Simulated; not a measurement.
Write a Python script for the DFT code, driven from Python that makes a polarisability from point charges of ClGeH₂S, SMILES [S][GeH2][Cl]. Use (for the species named): B3LYP, def2-SVPD basis, multiplicity 2.

Input file `clgeh2s.xyz`:
```text
5

S     0.94540    0.25870    1.88020
Ge    0.01470   -0.12460   -0.08690
Cl   -1.37040    1.47770   -0.64480
H     1.21810   -0.21760   -1.15000
H    -0.75790   -1.46790   -0.03990
```

`field_clgeh2s.py`:
```python
"""Dipole of ClGeH2S in the field of point charges."""

import dft as az
import numpy as np

system = az.Crystal.molecule_from_extxyz("clgeh2s.xyz")

calc = (
    system.calculation()
    .basis(gaussian="def2-SVPD")
    .functional("b3lyp")
    .spin("collinear", total=1)
    .forces()
)
# charges +q and -q at -R and +R make a nearly even field 2 k q / R^2 at the centre
centre = np.mean([site.position_ang for site in system.cartesian_sites], axis=0)
field = 2 * 14.399645 * 3.0 / 30.0 ** 2


def dipole(axis, sign):
    arm = 30.0 * np.eye(3)[axis]
    pair = [{"charge": sign * 3.0, "position_ang": (centre - arm).tolist()}, {"charge": -sign * 3.0, "position_ang": (centre + arm).tolist()}]
    deck = calc.input().set(az.key.basis.gaussian.point_charges, pair)
    return np.array(az.Session.from_dict(deck).plan().execute().report["charge_distribution"]["dipole_moment_e_ang"])


print(f"field {field:.4f} V/A")
alpha = np.array([(dipole(axis, 1) - dipole(axis, -1)) / (2 * field) * 14.399645 for axis in range(3)])
print("polarisability tensor (A^3)")
print(np.array2string(alpha, precision=3, suppress_small=True))
print(f"mean {np.trace(alpha) / 3:.3f} A^3 = {np.trace(alpha) / 3 / 0.14818471:.2f} bohr^3")
```

`python field_clgeh2s.py` gives:
```text
field 0.0960 V/A
polarisability tensor (A^3)
[[ 9.878 -0.973  1.749]
 [-0.973  9.512 -0.064]
 [ 1.764 -0.056 11.211]]
mean 10.200 A^3 = 68.84 bohr^3
```

The geometry is a force-field or estimated start, not a minimum of this method, and the basis set is short of its limit. The field of two point charges is only nearly even. The species is open-shell (spin multiplicity 2). b3lyp holds the VWN-RPA fit, as in Gaussian; the form of ORCA and Turbomole is b3lyp5. Hardware and time: 2.7 min on 1 thread of Intel(R) Xeon(R) Platinum 8259CL CPU @ 2.50GHz (Skylake/Cascade Lake), with other jobs on the host, peak memory 0.43 GiB.

(Lines on the test bed's own set-up are left out of the output.)
